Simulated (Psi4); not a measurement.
**BClF2 (chlorodifluoroborane): HF/3-21G**

What is the vertical singlet–triplet gap of BClF2 (chlorodifluoroborane) at HF/3-21G? 

The results are computed with Psi4 1.11.

### Step 1. The molecule

The species is BClF2 (4 atoms), meant as a singlet with charge 0. As SMILES, `FB(F)Cl`. The shape is that of a PBE0-D4/def2-TZVP optimisation.

Bond lengths: F1–B2 1.310 Å, B2–F3 1.310 Å, B2–Cl4 1.740 Å. Angles: F1–B2–F3 119.0°, F1–B2–Cl4 120.5°, F3–B2–Cl4 120.5°.

### Step 2. Energy and gradient at HF/3-21G

Input file bclf2.json:

```json
{
 "schema_name": "qcschema_input",
 "schema_version": 1,
 "molecule": {
  "schema_name": "qcschema_molecule",
  "schema_version": 2,
  "symbols": ["F", "B", "F", "Cl"],
  "geometry": [-0.32824543, -2.37028348, -1.03235738, -0.12680062, -0.07804569, -0.11716302, -1.91164695, 1.56866166, -0.60036599, 2.4715728, 0.765906, 1.71152495],
  "molecular_charge": 0,
  "molecular_multiplicity": 1,
  "fix_symmetry": "c1"
 },
 "driver": "gradient",
 "model": {
  "method": "hf",
  "basis": "3-21G"
 },
 "keywords": {
  "reference": "rhf",
  "puream": true,
  "e_convergence": 1e-09,
  "d_convergence": 1e-08,
  "scf_type": "pk",
  "scf_properties": ["WIBERG_LOWDIN_INDICES", "QUADRUPOLE", "LOWDIN_CHARGES"]
 }
}
```

Started as:

```sh
$ psi4 --qcschema bclf2.json -n 1 --memory 1600MB
```

stdout:

```text
[...]
  Running in c1 symmetry.
[...]
  Nuclear repulsion =  142.136300707000061
[...]
  Multiplicity = 1
[...]
  Nalpha       = 20
  Nbeta        = 20
[...]
    Number of basis functions: 40
[...]
   @RHF iter   1:  -679.75678797376895   -5.79195e-01   9.30137e-03 ADIIS/DIIS
[...]
   @RHF iter  11:  -679.81999325482730   -7.95808e-13   3.97960e-09 DIIS
[...]
    Orbital Energies [Eh]
    ---------------------
    Doubly Occupied:
       1A   -104.133846     2A    -26.233030     3A    -26.232920
       4A    -10.532285     5A     -7.995425     6A     -7.991543
       7A     -7.991139     8A     -7.783779     9A     -1.683744
      10A     -1.648515    11A     -1.164060    12A     -0.835266
      13A     -0.785473    14A     -0.754218    15A     -0.748228
      16A     -0.678154    17A     -0.674201    18A     -0.585243
      19A     -0.510773    20A     -0.502496
[...]
  @RHF Final Energy:  -679.81999325482730
   => Energetics <=
    Nuclear Repulsion Energy =            142.1363007070000606
    One-Electron Energy =               -1224.9839150239954506
    Two-Electron Energy =                 403.0276210621680093
    Total Energy =                       -679.8199932548272955
[...]
 Multipole Moments:
 ------------------------------------------------------------------------------------
     Multipole            Electronic (a.u.)      Nuclear  (a.u.)        Total (a.u.)
 ------------------------------------------------------------------------------------
 L = 1.  Multiply by 2.5417464519 to convert [e a0] to [Debye]
 Dipole X            :         -1.1099562            0.9901965           -0.1197597
 Dipole Y            :         -0.3602403            0.3216348           -0.0386055
 Dipole Z            :         -0.7809557            0.6969061           -0.0840496
 Magnitude           :                                                    0.1513179
 L = 2.  Multiply by 1.3450342976 to convert [e a0^2] to [Debye ang]
 Quadrupole XX       :       -148.9903682          126.5504428          -22.4399253
 Quadrupole XY       :         -8.9637470            9.3786166            0.4148696
[...]
  -Total Gradient:
     Atom            X                  Y                   Z
    ------   -----------------  -----------------  -----------------
       1        0.003753925269     0.021405854656     0.009646868639
       2       -0.008064064133    -0.002437801918    -0.005597756684
       3        0.018256842041    -0.014438387475     0.005771347284
       4       -0.013946703172    -0.004529665259    -0.009820459245
[...]
```

The result, in JSON:

```text
{
 "driver": "gradient",
 "model": {
  "method": "hf",
  "basis": "3-21G"
 },
 "success": true,
 "return_result": [0.00375392526900091, 0.02140585465623862, 0.009646868638798517, -0.008064064133102455, -0.0024378019176484952, -0.005597756684243449, 0.01825684204068395, -0.01443838747501841, 0.005771347283961406, -0.013946703171882291, -0.004529665259454585, -0.009820459245259622],
 "properties": {
  "calcinfo_nbasis": 40,
  "calcinfo_nmo": 40,
  "calcinfo_nalpha": 20,
  "calcinfo_nbeta": 20,
  "calcinfo_natom": 4,
  "nuclear_repulsion_energy": 142.13630070700006,
  "return_energy": -679.8199932548273,
  "return_gradient": [0.00375392526900091, 0.02140585465623862, 0.009646868638798517, -0.008064064133102455, -0.0024378019176484952, -0.005597756684243449, 0.01825684204068395, -0.01443838747501841, 0.005771347283961406, -0.013946703171882291, -0.004529665259454585, -0.009820459245259622],
  "scf_one_electron_energy": -1224.9839150239955,
  "scf_two_electron_energy": 403.027621062168,
  "scf_dipole_moment": [-0.11975972844409943, -0.03860548360172089, -0.08404957430687698],
  "scf_total_energy": -679.8199932548273,
  "scf_total_gradient": [0.00375392526900091, 0.02140585465623862, 0.009646868638798517, -0.008064064133102455, -0.0024378019176484952, -0.005597756684243449, 0.01825684204068395, -0.01443838747501841, 0.005771347283961406, -0.013946703171882291, -0.004529665259454585, -0.009820459245259622],
  "scf_iterations": 11
 }
}
```

It took 2.3 s on 1 thread of Intel Xeon Platinum 8259CL at 2.50GHz (Skylake/Cascade Lake), shared host; peak memory 0.18 GiB.

### Step 3. The triplet at the same level

Input file calc.inp:

```
memory 1600 mb

molecule {
  0 3
  F     -0.173700    -1.254300    -0.546300
  B     -0.067100    -0.041300    -0.062000
  F     -1.011600     0.830100    -0.317700
  Cl     1.307900     0.405300     0.905700
  symmetry c1
  no_reorient
  no_com
}

set reference uhf
set puream true
set e_convergence 1e-09
set d_convergence 1e-08
set scf_type pk
set maxiter 100

energy_value, wavefunction = gradient('hf/3-21G', return_wfn=True)
```

Started as:

```sh
$ psi4 calc.inp calc.out -n 1
```

calc.out:

```text
[...]
  Running in c1 symmetry.
[...]
  Nuclear repulsion =  142.136300753478139
[...]
  Multiplicity = 3
[...]
  Nalpha       = 21
  Nbeta        = 19
[...]
    Number of basis functions: 40
[...]
   @UHF iter   1:  -679.42966104282266   -2.52068e-01   9.91153e-03 ADIIS/DIIS
[...]
   @UHF iter  15:  -679.50477041965416   -1.00044e-11   4.94015e-09 DIIS
[...]
   @S^2 Observed:                2.006749002E+00
[...]
    Orbital Energies [Eh]
    ---------------------
    Alpha Occupied:
       1A   -104.288787     2A    -26.126797     3A    -26.126707
       4A    -10.685458     5A     -8.165799     6A     -8.142319
       7A     -8.140672     8A     -7.619122     9A     -1.586246
      10A     -1.553221    11A     -1.305606    12A     -0.784496
      13A     -0.726107    14A     -0.718727    15A     -0.705102
      16A     -0.655740    17A     -0.634583    18A     -0.627679
      19A     -0.593906    20A     -0.578203    21A     -0.167791
    Alpha Virtual:
      22A      0.208021    23A      0.397310    24A      0.447360
      25A      0.574924    26A      0.609831    27A      0.675579
[...]
  @UHF Final Energy:  -679.50477041965416
   => Energetics <=
    Nuclear Repulsion Energy =            142.1363007534781389
    One-Electron Energy =               -1224.8129454500417523
    Two-Electron Energy =                 403.1718742769095343
    Total Energy =                       -679.5047704196541645
  UHF NO Occupations:
  HONO-2 :   19  A 1.9980171
  HONO-1 :   20  A 1.0000000
[...]
 Multipole Moments:
 ------------------------------------------------------------------------------------
     Multipole            Electronic (a.u.)      Nuclear  (a.u.)        Total (a.u.)
 ------------------------------------------------------------------------------------
 L = 1.  Multiply by 2.5417464519 to convert [e a0] to [Debye]
 Dipole X            :        -19.5532318           21.2237031            1.6704713
 Dipole Y            :         -4.8726372            5.4155771            0.5429399
 Dipole Z            :        -12.6404879           13.8155987            1.1751109
 Magnitude           :                                                    2.1133253
[...]
  -Total Gradient:
     Atom            X                  Y                   Z
    ------   -----------------  -----------------  -----------------
       1       -0.011703749807     0.091684434478     0.024984580378
       2        0.034378944748     0.011387789384     0.024096698043
       3        0.056374580541    -0.077394136215     0.006507097791
       4       -0.079049775486    -0.025678087642    -0.055588376221
[...]
```

It took 2.4 s on 1 thread of Intel Xeon Platinum 8259CL at 2.50GHz (Skylake/Cascade Lake), shared host; peak memory 0.18 GiB.

### Step 4. What came out

Level: HF/3-21G.

| quantity | value |
| --- | --- |
| singlet: total energy | -679.81999 Eh |
| singlet: dipole moment | 0.38 D |
| singlet: HOMO energy | -13.67 eV |
| singlet: LUMO energy | 3.85 eV |
| singlet: HOMO–LUMO gap | 17.52 eV |
| singlet: largest force on an atom | 1.233 eV/Å |
| triplet: total energy | -679.50477 Eh |
| triplet: dipole moment | 5.37 D |
| triplet: HOMO energy (highest over α and β) | -4.57 eV |
| triplet: LUMO energy (lowest over α and β) | -4.31 eV |
| triplet: ⟨S²⟩ | 2.007 |
| triplet: largest force on an atom | 5.142 eV/Å |
| vertical energy of the triplet above the singlet | 8.578 eV |

**Reading.** At this shape the triplet lies 8.58 eV (198 kcal/mol) above the singlet. The largest force (singlet) is 1.23 eV/Å: the shape isn't a stationary point for this species at this level.
